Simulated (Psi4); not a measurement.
# r2SCAN/def2-QZVP (density fitting, core potential, sweep point 5) run of I2 (iodine)

Aim: the vertical electron affinity of I2 (iodine) at r2SCAN/def2-QZVP (density fitting, core potential, sweep point 5), from 2 runs. 

The calculation is run with Psi4 1.11.

### Step 1. The system as given

I2: 2 atoms, total charge 0, spin state singlet. SMILES: `II`. The coordinates come from a GFN2-xTB relaxation.

Bond lengths: I1–I2 2.665 Å.

### Step 2. The energy at r2SCAN/def2-QZVP (density fitting, core potential, sweep point 5)

calc.inp

```
memory 1600 mb

molecule geom {
  0 1
  I      0.000000     0.000000     0.000000
  I      0.000000     0.000000     2.665010
  symmetry c1
}

set basis def2-QZVP
set reference rks
set puream true
set scf_type df
set dft_radial_points 99
set dft_spherical_points 590

E, wfn = energy('r2scan', return_wfn=True)
```

Run with:

```sh
$ psi4 -i calc.inp -o calc.out -n 1
```

calc.out:

```text
[...]
    !!!  WARNING: ECP capability is in beta. Please check occupations closely.  !!!
[...]
  Running in c1 symmetry.
[...]
  Nuclear repulsion =  124.103007744342420
[...]
  Multiplicity = 1
[...]
  Nalpha       = 25
  Nbeta        = 25
[...]
    Number of basis functions: 164
[...]
   @DF-RKS iter   1:  -594.73619572517725   -3.36274e+00   9.46008e-03 ADIIS/DIIS
[...]
   @DF-RKS iter   8:  -595.66777526605756   -5.55847e-08   9.95113e-07 DIIS
[...]
    Orbital Energies [Eh]
    ---------------------
    Doubly Occupied:
       1A     -6.809673     2A     -6.809662     3A     -4.834310
       4A     -4.834126     5A     -4.817607     6A     -4.817607
       7A     -4.817595     8A     -4.817595     9A     -1.887361
      10A     -1.882596    11A     -1.880805    12A     -1.880805
      13A     -1.879442    14A     -1.879442    15A     -1.866900
      16A     -1.866899    17A     -1.866775    18A     -1.866774
      19A     -0.721465    20A     -0.634934    21A     -0.366602
      22A     -0.302056    23A     -0.302056    24A     -0.239748
      25A     -0.239748
[...]
  @DF-RKS Final Energy:  -595.66777526605756
   => Energetics <=
    Nuclear Repulsion Energy =            124.1030077443424204
    One-Electron Energy =               -1283.3295059624861096
    Two-Electron Energy =                 608.2569615049333152
    DFT Exchange-Correlation Energy =     -44.6982385528472008
    Empirical Dispersion Energy =           0.0000000000000000
    VV10 Nonlocal Energy =                  0.0000000000000000
    Total Energy =                       -595.6677752660575607
[...]
 Multipole Moments:
 ------------------------------------------------------------------------------------
     Multipole            Electronic (a.u.)      Nuclear  (a.u.)        Total (a.u.)
 ------------------------------------------------------------------------------------
 L = 1.  Multiply by 2.5417464519 to convert [e a0] to [Debye]
 Dipole X            :          0.0000000            0.0000000            0.0000000
 Dipole Y            :          0.0000000            0.0000000            0.0000000
 Dipole Z            :          0.0000000            0.0000000            0.0000000
 Magnitude           :                                                    0.0000000
[...]
```

Run time: 10 s. Hardware: 1 thread of Intel Xeon 6975P-C (Granite Rapids), shared host; peak memory 1.3 GiB.

### Step 3. The doublet anion

input.in

```
memory 1.6 GB

molecule mol {
  -1 2
  I      0.000000     0.000000     0.000000
  I      0.000000     0.000000     2.665010
  symmetry c1
}

set basis def2-QZVP
set reference uks
set puream true
set scf_type df
set dft_radial_points 99
set dft_spherical_points 590
set maxiter 150

energy_value = energy('r2scan')
```

Run with:

```sh
$ psi4 -i input.in -o input.out -n 1
```

input.out:

```text
[...]
    !!!  WARNING: ECP capability is in beta. Please check occupations closely.  !!!
[...]
  Running in c1 symmetry.
[...]
  Nuclear repulsion =  124.103007744342420
[...]
  Multiplicity = 2
[...]
  Nalpha       = 26
  Nbeta        = 25
[...]
    Number of basis functions: 164
[...]
   @DF-UKS iter   1:  -594.43006570657849   -3.05661e+00   1.06449e-02 ADIIS/DIIS
[...]
   @DF-UKS iter  10:  -595.73333655332738   -8.11656e-09   1.21353e-07 DIIS
[...]
   @S^2 Observed:                7.549147436E-01
[...]
    Orbital Energies [Eh]
    ---------------------
    Alpha Occupied:
       1A     -6.578044     2A     -6.578034     3A     -4.597927
       4A     -4.597747     5A     -4.588469     6A     -4.588469
       7A     -4.588457     8A     -4.588457     9A     -1.653211
      10A     -1.648538    11A     -1.648538    12A     -1.648493
      13A     -1.647169    14A     -1.647169    15A     -1.639908
      16A     -1.639907    17A     -1.639783    18A     -1.639781
      19A     -0.505112    20A     -0.422631    21A     -0.154124
      22A     -0.097728    23A     -0.097728    24A     -0.037195
      25A     -0.037195    26A      0.027698
    Alpha Virtual:
[...]
  @DF-UKS Final Energy:  -595.73333655332738
   => Energetics <=
    Nuclear Repulsion Energy =            124.1030077443424204
    One-Electron Energy =               -1294.6601504992436276
    Two-Electron Energy =                 619.7842952269793386
    DFT Exchange-Correlation Energy =     -44.9604890254055292
    Empirical Dispersion Energy =           0.0000000000000000
    VV10 Nonlocal Energy =                  0.0000000000000000
    Total Energy =                       -595.7333365533273764
[...]
 Multipole Moments:
 ------------------------------------------------------------------------------------
     Multipole            Electronic (a.u.)      Nuclear  (a.u.)        Total (a.u.)
 ------------------------------------------------------------------------------------
 L = 1.  Multiply by 2.5417464519 to convert [e a0] to [Debye]
 Dipole X            :          0.0000000            0.0000000            0.0000000
 Dipole Y            :          0.0000000            0.0000000            0.0000000
 Dipole Z            :          0.0000000            0.0000000            0.0000000
 Magnitude           :                                                    0.0000000
[...]
```

Wall time 17 s (1 thread of Intel Xeon 6975P-C (Granite Rapids), shared host); peak memory 1.3 GiB.

### Step 4. Results

At r2SCAN/def2-QZVP (density fitting, core potential, sweep point 5):

| quantity | value |
| --- | --- |
| singlet I2: total energy | -595.66778 Eh |
| singlet I2: dipole moment | 0.00 D |
| singlet I2: HOMO energy | -6.52 eV |
| singlet I2: LUMO energy | -4.36 eV |
| singlet I2: HOMO–LUMO gap | 2.17 eV |
| doublet anion: total energy | -595.73334 Eh |
| doublet anion: HOMO energy (highest over α and β) | 0.75 eV |
| doublet anion: LUMO energy (lowest over α and β) | 1.96 eV |
| doublet anion: ⟨S²⟩ | 0.755 |
| vertical electron affinity (to the doublet anion) | 1.784 eV |

At fixed nuclei the extra electron is bound by 1.78 eV (41 kcal/mol). The HOMO (doublet anion) lies at positive energy, 0.75 eV, as semi-local functionals often give for anions; only total energies tell whether the electron is bound.
